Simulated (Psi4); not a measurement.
# CH4FGeN (SMILES [H]/N=[C](/F)[GeH3]): a chain of runs

Wanted: a series of 16 runs (M06-2X/def2-SVP, UM06-2X/def2-SVP) of CH4FGeN and its partners. 

The results are computed with Psi4 1.11.

**1. The molecule**

CH4FGeN: 8 atoms, total charge 0, spin state singlet. As SMILES, `[H]/N=[C](/F)[GeH3]`. Geometry: relaxed at PBE0-D4/def2-TZVP.

Bond lengths: N1–C2 1.246 Å, C2–F3 1.346 Å, C2–Ge4 1.978 Å, N1–H5 1.016 Å, Ge4–H6 1.532 Å, Ge4–H7 1.534 Å, Ge4–H8 1.532 Å. Angles: N1–C2–F3 117.4°, N1–C2–Ge4 131.1°, F3–C2–Ge4 111.5°, C2–N1–H5 111.2°, C2–Ge4–H6 108.9°, C2–Ge4–H7 106.6°, C2–Ge4–H8 108.9°, H6–Ge4–H7 111.0°, H6–Ge4–H8 110.4°, H7–Ge4–H8 111.0°.

**2. A single-point energy at M06-2X/def2-SVP (density fitting) (run 1)**

ch4fgen.inp

```
memory 1600 mb

molecule mol {
  N
  C 1 1.246064
  F 2 1.345504 1 117.35015
  Ge 2 1.977801 1 131.12572 3 179.97709
  H 1 1.015835 2 111.20808 3 179.99373
  H 4 1.531939 2 108.85543 1 -119.12724
  H 4 1.533999 6 110.96278 2 -117.00607
  H 4 1.531874 6 110.43461 7 -123.51613
  symmetry c1
}

set {
  basis     def2-SVP
  reference rks
}

energy('m06-2x')
```

On the command line:

```console
$ psi4 -n 1 ch4fgen.inp ch4fgen.out
```

ch4fgen.out, cut to the lines that bear on the results:

```text
[...]
  Running in c1 symmetry.
[...]
  Nuclear repulsion =  257.992174955885957
[...]
  Multiplicity = 1
[...]
  Nalpha       = 29
  Nbeta        = 29
[...]
    Number of basis functions: 94
[...]
   @DF-RKS iter   1: -2270.19240217676042   -2.40902e+00   2.49716e-02 ADIIS/DIIS
[...]
   @DF-RKS iter  10: -2271.58916862162641   -1.43827e-08   2.53963e-07 DIIS
[...]
    Orbital Energies [Eh]
    ---------------------
    Doubly Occupied:
       1A   -400.976124     2A    -50.526072     3A    -45.064591
       4A    -45.064241     5A    -45.064186     6A    -25.255826
       7A    -14.761080     8A    -10.668283     9A     -6.519966
      10A     -4.685286    11A     -4.684142    12A     -4.683867
      13A     -1.422370    14A     -1.421134    15A     -1.420633
      16A     -1.418326    17A     -1.418138    18A     -1.346215
      19A     -1.016304    20A     -0.716469    21A     -0.662772
      22A     -0.591158    23A     -0.565988    24A     -0.539108
      25A     -0.460453    26A     -0.425484    27A     -0.418657
      28A     -0.384524    29A     -0.343993
[...]
  @DF-RKS Final Energy: -2271.58916862162641
   => Energetics <=
    Nuclear Repulsion Energy =            257.9921749558859574
    One-Electron Energy =               -3675.1804088730609692
    Two-Electron Energy =                1194.5205571034548484
    DFT Exchange-Correlation Energy =     -48.9214918079060439
    Empirical Dispersion Energy =           0.0000000000000000
    VV10 Nonlocal Energy =                  0.0000000000000000
    Total Energy =                      -2271.5891686216264134
[...]
 Multipole Moments:
 ------------------------------------------------------------------------------------
     Multipole            Electronic (a.u.)      Nuclear  (a.u.)        Total (a.u.)
 ------------------------------------------------------------------------------------
 L = 1.  Multiply by 2.5417464519 to convert [e a0] to [Debye]
 Dipole X            :          0.0007205           -0.0006345            0.0000861
 Dipole Y            :          2.8777284           -1.7103004            1.1674280
 Dipole Z            :          5.1396940           -4.7617152            0.3779788
 Magnitude           :                                                    1.2270925
[...]
```

Run time: 13 s. Hardware: 1 thread of Intel Xeon Platinum 8259CL at 2.50GHz (Skylake/Cascade Lake), shared host; peak memory 1.2 GiB.

**3. The distorted shape: a single-point energy at M06-2X/def2-SVP (density fitting) (run 2)**

ch4fgen.xyz

```xyz
8
CH4FGeN
N      1.606670     0.202633    -0.411672
C      0.618870     0.007633     0.322428
F      0.848170    -0.146767     1.639228
Ge    -1.019900    -0.103800    -0.035500
H      1.327970     0.305733    -1.383072
H     -1.766200     1.006900     0.710300
H     -1.149700     0.071600    -1.553900
H     -1.530700    -1.479600     0.403700
```

calc.py

```python
import psi4

psi4.set_memory('1600 MB')
psi4.set_num_threads(1)
psi4.core.set_output_file('run.log', False)

with open('ch4fgen.xyz') as f:
    atoms = ''.join(f.readlines()[2:])
molecule = psi4.geometry('0 1\n' + atoms + 'symmetry c1')

energy_value = psi4.energy('m06-2x/def2-SVP')
print(f'total energy {energy_value:.8f} hartree = {energy_value * 27.211386:.5f} eV')
for k, v in sorted(psi4.core.scalar_variables().items()):
    print(f'{k:45s} {v:18.10f}')
```

On the command line:

```console
$ python calc.py
```

run.log, cut to the lines that bear on the results:

```text
[...]
  Running in c1 symmetry.
[...]
  Nuclear repulsion =  278.385570614442258
[...]
  Multiplicity = 1
[...]
  Nalpha       = 29
  Nbeta        = 29
[...]
    Number of basis functions: 94
[...]
   @DF-RKS iter   1: -2270.17406496697095   -1.92868e+00   2.49526e-02 ADIIS/DIIS
[...]
   @DF-RKS iter  10: -2271.54488072034383   -1.31608e-08   2.40781e-07 DIIS
[...]
    Orbital Energies [Eh]
    ---------------------
    Doubly Occupied:
       1A   -400.966245     2A    -50.518682     3A    -45.056827
       4A    -45.056694     5A    -45.056432     6A    -25.263656
       7A    -14.771571     8A    -10.658757     9A     -6.514956
      10A     -4.681012    11A     -4.679055    12A     -4.678547
      13A     -1.423258    14A     -1.416843    15A     -1.415814
      16A     -1.413624    17A     -1.413504    18A     -1.356102
      19A     -1.030752    20A     -0.752223    21A     -0.680537
      22A     -0.597598    23A     -0.579495    24A     -0.539034
      25A     -0.475969    26A     -0.433083    27A     -0.414904
      28A     -0.385540    29A     -0.357471
[...]
  @DF-RKS Final Energy: -2271.54488072034383
   => Energetics <=
    Nuclear Repulsion Energy =            278.3855706144422584
    One-Electron Energy =               -3715.7126807589470445
    Two-Electron Energy =                1214.7514866719061501
    DFT Exchange-Correlation Energy =     -48.9692572477450128
    Empirical Dispersion Energy =           0.0000000000000000
    VV10 Nonlocal Energy =                  0.0000000000000000
    Total Energy =                      -2271.5448807203438264
[...]
 Multipole Moments:
 ------------------------------------------------------------------------------------
     Multipole            Electronic (a.u.)      Nuclear  (a.u.)        Total (a.u.)
 ------------------------------------------------------------------------------------
 L = 1.  Multiply by 2.5417464519 to convert [e a0] to [Debye]
 Dipole X            :         -4.8411802            4.0957023           -0.7454778
 Dipole Y            :         -0.5971821            0.6138449            0.0166628
 Dipole Z            :          0.9319425           -1.5968503           -0.6649078
 Magnitude           :                                                    0.9990582
[...]
```

The script printed:

```text
total energy -2271.54488072 hartree = -61811.88457 eV
CURRENT ENERGY                                  -2271.5448807203
CURRENT REFERENCE ENERGY                        -2271.5448807203
DD SOLVATION ENERGY                                 0.0000000000
DFT FUNCTIONAL TOTAL ENERGY                     -2271.5448807203
DFT TOTAL ENERGY                                -2271.5448807203
DFT VV10 ENERGY                                     0.0000000000
DFT XC ENERGY                                     -48.9692572477
GRID ELECTRONS ALPHA                               29.0000041158
GRID ELECTRONS BETA                                29.0000041158
GRID ELECTRONS TOTAL                               58.0000082315
NUCLEAR REPULSION ENERGY                          278.3855706144
ONE-ELECTRON ENERGY                             -3715.7126807589
PCM POLARIZATION ENERGY                             0.0000000000
PE ENERGY                                           0.0000000000
SCF ITERATION ENERGY                            -2271.5448807203
SCF ITERATIONS                                     10.0000000000
SCF TOTAL ENERGY                                -2271.5448807203
TWO-ELECTRON ENERGY                              1214.7514866719
XC GRID RADIAL POINTS                              75.0000000000
XC GRID SPHERICAL POINTS                          302.0000000000
XC GRID TOTAL POINTS                           172806.0000000000
```

Run time: 13 s. Hardware: 1 thread of Intel Xeon Platinum 8259CL at 2.50GHz (Skylake/Cascade Lake), shared host; peak memory 1.2 GiB.

Runs 3 to 15 aren't shown in full; the table further down has their settings and results.

[end of part 1 of 2]
